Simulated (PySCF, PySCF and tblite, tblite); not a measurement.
**C₆H₇F₃O: conformers and averaged spectra**

Aim: find the conformers of C₆H₇F₃O (`C=C(CC(F)(F)F)C(C)=O`), weigh them, and average their properties.

Programs: PySCF 2.14.0 with density-fitted response routines of our own, and tblite 0.8.0. All values are computed, except where a source is named. Atoms count from 0 throughout.

## (1) The starting structure

17 atoms, charge 0, multiplicity 1; geometry from: MMFF94s geometry.

Bonds of the start (Å): C0–C1 1.34, C0–H10 1.09, C0–H11 1.07, C1–C2 1.50, C1–C7 1.52, C2–C3 1.52, C2–H12 1.10, C2–H13 1.10, C3–F4 1.36, C3–F5 1.35, C3–F6 1.35, C7–C8 1.51, C7–O9 1.24, C8–H14 1.10, C8–H15 1.08, C8–H16 1.09.

## (2) GFN2-xTB relaxation, conformer 1

What the job is given:

```
{"job": {"xc": "GFN2-xTB", "basis": "xTB", "kind": "relax"}, "charge": 0, "multiplicity": 1}
C      0.649700     1.116800    -1.200400
C      0.126200     0.514300    -0.126400
C     -1.276800     0.739400     0.361000
C     -2.232000    -0.388900     0.005900
F     -1.839500    -1.586600     0.518700
F     -2.355500    -0.533500    -1.330800
F     -3.469400    -0.136500     0.493000
C      0.962600    -0.404600     0.741400
C      2.303700    -0.887500     0.244300
O      0.526700    -0.748000     1.845500
H      0.032500     1.793600    -1.800200
H      1.660300     0.978800    -1.533100
H     -1.302700     0.920300     1.449800
H     -1.676500     1.663100    -0.093200
H      3.016800    -0.055300     0.274900
H      2.209200    -1.287500    -0.756500
H      2.657600    -1.685800     0.896100
```

The run is started by

```sh
> OMP_NUM_THREADS=1 python ens_run.py task.json out
```

The driver reads the study from task.json and runs its stages one after another.

Standard output:

```text
step      E/eV     max force
  0    -942.91977    1.943
  1    -942.96936    2.248
  2    -943.00870    0.396
  3    -943.01867    0.264
  4    -943.02690    0.177
  5    -943.02928    0.139
  6    -943.03267    0.153
  7    -943.03545    0.092
  8    -943.03636    0.095
  9    -943.03766    0.098
 10    -943.03905    0.117
 11    -943.04051    0.105
 12    -943.04160    0.078
 13    -943.04259    0.085
 14    -943.04374    0.105
 15    -943.04508    0.103
 16    -943.04634    0.091
 17    -943.04745    0.093
 18    -943.04854    0.088
 19    -943.04969    0.089
 20    -943.05096    0.083
 21    -943.05244    0.095
 22    -943.05430    0.110
 23    -943.05661    0.127
 24    -943.05904    0.156
 25    -943.06130    0.144
 26    -943.06327    0.112
 27    -943.06487    0.108
 28    -943.06621    0.093
 29    -943.06730    0.106
 30    -943.06810    0.079
 31    -943.06876    0.076
 32    -943.06947    0.081
 33    -943.07027    0.086
 34    -943.07106    0.082
 35    -943.07177    0.069
 36    -943.07250    0.077
 37    -943.07335    0.101
 38    -943.07420    0.075
 39    -943.07478    0.066
 40    -943.07506    0.040
 41    -943.07506    0.040
 42    -943.07518    0.038
 43    -943.07544    0.029
 44    -943.07555    0.033
 45    -943.07575    0.033
 46    -943.07593    0.034
 47    -943.07612    0.041
 48    -943.07630    0.046
 49    -943.07655    0.041
 50    -943.07685    0.043
 51    -943.07711    0.037
 52    -943.07726    0.027
 53    -943.07737    0.024
 54    -943.07747    0.021
 55    -943.07758    0.021
 56    -943.07769    0.024
 57    -943.07779    0.025
 58    -943.07790    0.025
 59    -943.07801    0.025
 60    -943.07811    0.026
 61    -943.07821    0.024
 62    -943.07832    0.030
 63    -943.07844    0.033
 64    -943.07854    0.025
 65    -943.07863    0.019
 66    -943.07870    0.020
 67    -943.07877    0.023
 68    -943.07886    0.024
 69    -943.07894    0.020
 70    -943.07902    0.023
 71    -943.07911    0.025
 72    -943.07920    0.026
 73    -943.07930    0.023
 74    -943.07940    0.023
 75    -943.07950    0.024
 76    -943.07962    0.035
 77    -943.07978    0.040
 78    -943.07995    0.037
 79    -943.08013    0.039
 80    -943.08031    0.038
 81    -943.08052    0.038
 82    -943.08077    0.041
 83    -943.08097    0.028
 84    -943.08109    0.020
 85    -943.08116    0.018
 86    -943.08121    0.018
 87    -943.08125    0.022
 88    -943.08129    0.016
 89    -943.08132    0.014
 90    -943.08135    0.011
 91    -943.08136    0.009
 92    -943.08138    0.010
 93    -943.08139    0.011
 94    -943.08140    0.013
 95    -943.08142    0.012
 96    -943.08145    0.011
 97    -943.08147    0.011
 98    -943.08148    0.009
 99    -943.08150    0.010
100    -943.08152    0.010
101    -943.08154    0.010
102    -943.08155    0.011
103    -943.08157    0.011
104    -943.08159    0.013
105    -943.08161    0.013
106    -943.08164    0.013
107    -943.08167    0.017
108    -943.08172    0.020
109    -943.08178    0.027
110    -943.08185    0.029
111    -943.08192    0.028
112    -943.08200    0.026
113    -943.08210    0.022
114    -943.08218    0.020
115    -943.08223    0.013
116    -943.08226    0.016
117    -943.08228    0.013
118    -943.08229    0.010
119    -943.08231    0.008
120    -943.08232    0.007
121    -943.08233    0.006
122    -943.08234    0.008
123    -943.08235    0.008
124    -943.08236    0.006
125    -943.08237    0.007
126    -943.08237    0.008
127    -943.08238    0.009
128    -943.08239    0.009
129    -943.08241    0.008
130    -943.08242    0.008
131    -943.08243    0.009
132    -943.08245    0.013
133    -943.08247    0.018
134    -943.08251    0.019
135    -943.08256    0.020
136    -943.08262    0.019
137    -943.08268    0.021
138    -943.08273    0.022
139    -943.08278    0.017
140    -943.08281    0.012
141    -943.08283    0.010
142    -943.08285    0.008
143    -943.08286    0.007
144    -943.08287    0.006
145    -943.08287    0.006
146    -943.08288    0.006
147    -943.08288    0.006
148    -943.08288    0.004
```

Wall time 0.76 s (1 thread of Arm Neoverse V2, shared host).

Relaxing gained 0.163 eV and moved the atoms by 0.31 Å on average (rms).

**GFN2-xTB relaxation, conformer 2**

What the job is given:

```
{"job": {"xc": "GFN2-xTB", "basis": "xTB", "kind": "relax"}, "charge": 0, "multiplicity": 1}
C     -0.031600     1.361800     0.423800
C     -0.081700     0.088000     0.011300
C      1.139100    -0.814600    -0.201300
C      2.508300    -0.220600     0.032600
F      2.660400     0.175200     1.328900
F      2.751500     0.829900    -0.764300
F      3.467300    -1.148700    -0.208800
C     -1.385200    -0.596400    -0.249400
C     -2.680600     0.149000    -0.075200
O     -1.397700    -1.777200    -0.618100
H      0.892500     1.877200     0.627000
H     -0.933100     1.965700     0.575400
H      1.022500    -1.693100     0.448400
H      1.108400    -1.167900    -1.245100
H     -2.723700     1.017700    -0.752000
H     -2.801500     0.471400     0.975500
H     -3.521800    -0.505300    -0.318600
```

Standard output:

```text
step      E/eV     max force
  0    -942.93050    1.993
  1    -942.97172    2.152
  2    -943.00976    0.387
  3    -943.01901    0.214
  4    -943.02530    0.216
  5    -943.02777    0.142
  6    -943.03112    0.171
  7    -943.03434    0.156
  8    -943.03536    0.080
  9    -943.03620    0.063
 10    -943.03702    0.099
 11    -943.03796    0.106
 12    -943.03872    0.072
 13    -943.03930    0.058
 14    -943.03975    0.073
 15    -943.04011    0.065
 16    -943.04036    0.037
 17    -943.04036    0.036
 18    -943.04046    0.030
 19    -943.04064    0.030
 20    -943.04071    0.027
 21    -943.04086    0.030
 22    -943.04095    0.030
 23    -943.04108    0.030
 24    -943.04119    0.027
 25    -943.04131    0.031
 26    -943.04143    0.026
 27    -943.04155    0.028
 28    -943.04165    0.022
 29    -943.04172    0.020
 30    -943.04176    0.018
 31    -943.04179    0.014
 32    -943.04182    0.015
 33    -943.04185    0.012
 34    -943.04187    0.009
 35    -943.04188    0.009
 36    -943.04188    0.010
 37    -943.04189    0.008
 38    -943.04190    0.006
 39    -943.04191    0.005
 40    -943.04191    0.004
```

Run time: 0.2 s. Hardware: 1 thread of Arm Neoverse V2, shared host.

Relaxing gained 0.111 eV and moved the atoms by 0.05 Å on average (rms).

## (3) GFN2-xTB relaxation, conformer 3

What the job is given:

```
{"job": {"xc": "GFN2-xTB", "basis": "xTB", "kind": "relax"}, "charge": 0, "multiplicity": 1}
C     -0.391000     2.050000     0.571800
C     -0.199700     0.771500     0.234800
C      0.858900    -0.114400     0.880100
C      1.911300    -0.596700    -0.101400
F      2.828300    -1.350000     0.576600
F      2.563400     0.413500    -0.686900
F      1.383100    -1.384900    -1.059000
C     -1.055200     0.207700    -0.831100
C     -1.720500    -1.129200    -0.587600
O     -1.227100     0.819300    -1.881000
H      0.188000     2.549600     1.333100
H     -1.159000     2.649900     0.071100
H      1.347500     0.434900     1.695800
H      0.370800    -0.973500     1.348200
H     -1.864900    -1.292700     0.483700
H     -1.125000    -1.925500    -1.010000
H     -2.715800    -1.117500    -1.048100
```

Standard output:

```text
step      E/eV     max force
  0    -942.86111    1.924
  1    -942.90462    1.952
  2    -942.93935    0.401
  3    -942.94840    0.210
  4    -942.95330    0.205
  5    -942.95470    0.117
  6    -942.95630    0.110
  7    -942.95816    0.082
  8    -942.95881    0.074
  9    -942.95999    0.079
 10    -942.96111    0.104
 11    -942.96247    0.112
 12    -942.96376    0.092
 13    -942.96529    0.100
 14    -942.96694    0.115
 15    -942.96836    0.104
 16    -942.96937    0.092
 17    -942.97020    0.079
 18    -942.97112    0.114
 19    -942.97224    0.117
 20    -942.97339    0.110
 21    -942.97455    0.092
 22    -942.97599    0.097
 23    -942.97800    0.141
 24    -942.98049    0.135
 25    -942.98308    0.148
 26    -942.98555    0.120
 27    -942.98776    0.139
 28    -942.98981    0.158
 29    -942.99174    0.126
 30    -942.99340    0.104
 31    -942.99486    0.095
 32    -942.99623    0.116
 33    -942.99730    0.078
 34    -942.99799    0.091
 35    -942.99876    0.098
 36    -942.99968    0.111
 37    -943.00205    0.174
 38    -943.00399    0.213
 39    -943.00689    0.216
 40    -943.00910    0.144
 41    -943.01049    0.077
 42    -943.01123    0.074
 43    -943.01182    0.074
 44    -943.01248    0.132
 45    -943.01315    0.091
 46    -943.01393    0.062
 47    -943.01425    0.077
 48    -943.01484    0.082
 49    -943.01517    0.053
 50    -943.01539    0.032
 51    -943.01539    0.032
 52    -943.01546    0.029
 53    -943.01566    0.045
 54    -943.01574    0.040
 55    -943.01597    0.074
 56    -943.01617    0.075
 57    -943.01637    0.048
 58    -943.01662    0.050
 59    -943.01692    0.073
 60    -943.01732    0.088
 61    -943.01779    0.072
 62    -943.01835    0.063
 63    -943.01894    0.071
 64    -943.01957    0.085
 65    -943.02020    0.081
 66    -943.02080    0.070
 67    -943.02129    0.077
 68    -943.02171    0.060
 69    -943.02200    0.037
 70    -943.02217    0.037
 71    -943.02232    0.031
 72    -943.02248    0.047
 73    -943.02267    0.050
 74    -943.02285    0.037
 75    -943.02300    0.031
 76    -943.02311    0.027
 77    -943.02321    0.023
 78    -943.02333    0.024
 79    -943.02343    0.024
 80    -943.02351    0.022
 81    -943.02360    0.023
 82    -943.02370    0.031
 83    -943.02383    0.036
 84    -943.02398    0.031
 85    -943.02410    0.023
 86    -943.02418    0.022
 87    -943.02426    0.022
 88    -943.02434    0.022
 89    -943.02441    0.021
 90    -943.02447    0.022
 91    -943.02453    0.024
 92    -943.02461    0.023
 93    -943.02470    0.023
 94    -943.02480    0.025
 95    -943.02491    0.027
 96    -943.02505    0.029
 97    -943.02526    0.041
 98    -943.02557    0.055
 99    -943.02593    0.054
100    -943.02627    0.038
101    -943.02661    0.036
102    -943.02696    0.036
103    -943.02726    0.039
104    -943.02739    0.073
105    -943.02760    0.035
106    -943.02776    0.042
107    -943.02805    0.061
108    -943.02821    0.046
109    -943.02834    0.028
110    -943.02841    0.021
111    -943.02845    0.017
112    -943.02849    0.022
113    -943.02851    0.010
114    -943.02853    0.010
115    -943.02855    0.010
116    -943.02857    0.013
117    -943.02858    0.012
118    -943.02860    0.011
119    -943.02861    0.012
120    -943.02863    0.009
121    -943.02864    0.009
122    -943.02866    0.010
123    -943.02868    0.013
124    -943.02870    0.013
125    -943.02871    0.010
126    -943.02872    0.009
127    -943.02873    0.011
128    -943.02875    0.017
129    -943.02877    0.014
130    -943.02879    0.015
131    -943.02881    0.017
132    -943.02885    0.018
133    -943.02890    0.026
134    -943.02895    0.023
135    -943.02900    0.020
136    -943.02906    0.018
137    -943.02912    0.018
138    -943.02918    0.024
139    -943.02921    0.015
140    -943.02921    0.016
141    -943.02922    0.008
142    -943.02922    0.012
143    -943.02923    0.013
144    -943.02923    0.009
145    -943.02924    0.004
```

It took 0.74 s on 1 thread of Arm Neoverse V2, shared host.

Gain 0.168 eV; displacement 0.48 Å root mean square.

GFN2-xTB relaxation, conformer 4:

What the job is given:

```
{"job": {"xc": "GFN2-xTB", "basis": "xTB", "kind": "relax"}, "charge": 0, "multiplicity": 1}
C      0.323400    -1.750200     0.584600
C     -0.107200    -0.574000     0.063000
C      0.751800     0.602700    -0.318400
C      2.251200     0.435400    -0.323600
F      2.648300    -0.563800    -1.133600
F      2.712800     0.156700     0.921100
F      2.855700     1.570200    -0.733300
C     -1.567500    -0.463900    -0.184300
C     -2.262200     0.800000     0.224400
O     -2.187200    -1.388000    -0.728300
H      1.355600    -1.960500     0.793300
H     -0.390000    -2.554900     0.804300
H      0.446300     0.914500    -1.324300
H      0.506800     1.444000     0.340200
H     -1.818600     1.220700     1.133100
H     -3.319000     0.586600     0.456200
H     -2.207100     1.536500    -0.584300
```

Standard output:

```text
step      E/eV     max force
  0    -942.77669    2.375
  1    -942.82776    2.705
  2    -942.88879    0.375
  3    -942.89777    0.423
  4    -942.90667    0.203
  5    -942.90939    0.119
  6    -942.91263    0.130
  7    -942.91472    0.123
  8    -942.91683    0.114
  9    -942.91850    0.095
 10    -942.92051    0.118
 11    -942.92284    0.147
 12    -942.92540    0.147
 13    -942.92776    0.108
 14    -942.92989    0.102
 15    -942.93178    0.095
 16    -942.93324    0.088
 17    -942.93424    0.076
 18    -942.93501    0.064
 19    -942.93576    0.091
 20    -942.93646    0.094
 21    -942.93705    0.069
 22    -942.93766    0.060
 23    -942.93851    0.074
 24    -942.93973    0.129
 25    -942.94123    0.160
 26    -942.94285    0.140
 27    -942.94467    0.122
 28    -942.94674    0.141
 29    -942.94913    0.147
 30    -942.95157    0.144
 31    -942.95372    0.097
 32    -942.95575    0.130
 33    -942.95791    0.128
 34    -942.95975    0.096
 35    -942.96089    0.195
 36    -942.96176    0.149
 37    -942.96300    0.097
 38    -942.96482    0.064
 39    -942.96598    0.052
 40    -942.96669    0.066
 41    -942.96701    0.068
 42    -942.96743    0.052
 43    -942.96784    0.046
 44    -942.96827    0.060
 45    -942.96865    0.058
 46    -942.96905    0.048
 47    -942.96949    0.048
 48    -942.96993    0.054
 49    -942.97035    0.056
 50    -942.97074    0.050
 51    -942.97113    0.054
 52    -942.97157    0.057
 53    -942.97208    0.062
 54    -942.97266    0.061
 55    -942.97327    0.070
 56    -942.97387    0.111
 57    -942.97447    0.090
 58    -942.97514    0.120
 59    -942.97596    0.107
 60    -942.97652    0.060
 61    -942.97687    0.039
 62    -942.97687    0.039
 63    -942.97699    0.025
 64    -942.97717    0.047
 65    -942.97721    0.041
 66    -942.97728    0.032
 67    -942.97743    0.027
 68    -942.97750    0.032
 69    -942.97769    0.044
 70    -942.97790    0.049
 71    -942.97813    0.038
 72    -942.97838    0.039
 73    -942.97868    0.042
 74    -942.97896    0.042
 75    -942.97917    0.039
 76    -942.97934    0.028
 77    -942.97950    0.032
 78    -942.97967    0.034
 79    -942.97983    0.029
 80    -942.97997    0.028
 81    -942.98011    0.034
 82    -942.98025    0.033
 83    -942.98041    0.039
 84    -942.98056    0.039
 85    -942.98069    0.029
 86    -942.98078    0.021
 87    -942.98084    0.020
 88    -942.98091    0.023
 89    -942.98099    0.025
 90    -942.98108    0.020
 91    -942.98116    0.021
 92    -942.98123    0.020
 93    -942.98130    0.027
 94    -942.98137    0.027
 95    -942.98145    0.020
 96    -942.98151    0.019
 97    -942.98156    0.017
 98    -942.98163    0.022
 99    -942.98170    0.024
100    -942.98178    0.021
101    -942.98186    0.020
102    -942.98193    0.023
103    -942.98201    0.029
104    -942.98211    0.024
105    -942.98216    0.013
106    -942.98219    0.011
107    -942.98220    0.012
108    -942.98223    0.013
109    -942.98226    0.017
110    -942.98229    0.014
111    -942.98233    0.013
112    -942.98237    0.015
113    -942.98242    0.019
114    -942.98249    0.024
115    -942.98258    0.021
116    -942.98267    0.023
117    -942.98275    0.027
118    -942.98284    0.026
119    -942.98295    0.025
120    -942.98304    0.019
121    -942.98310    0.022
122    -942.98316    0.019
123    -942.98321    0.015
124    -942.98325    0.015
125    -942.98329    0.014
126    -942.98333    0.018
127    -942.98338    0.023
128    -942.98344    0.023
129    -942.98350    0.023
130    -942.98354    0.016
131    -942.98358    0.018
132    -942.98364    0.022
133    -942.98370    0.018
134    -942.98376    0.021
135    -942.98380    0.019
136    -942.98386    0.018
137    -942.98392    0.019
138    -942.98396    0.014
139    -942.98398    0.018
140    -942.98400    0.011
141    -942.98401    0.012
142    -942.98404    0.019
143    -942.98406    0.016
144    -942.98409    0.011
145    -942.98411    0.011
146    -942.98413    0.010
147    -942.98415    0.009
148    -942.98417    0.008
149    -942.98418    0.005
150    -942.98418    0.004
```

It took 0.76 s on 1 thread of Arm Neoverse V2, shared host.

The energy fell by 0.207 eV, and the atoms moved 0.42 Å (root mean square).

(Continued in part 2 of 3.)
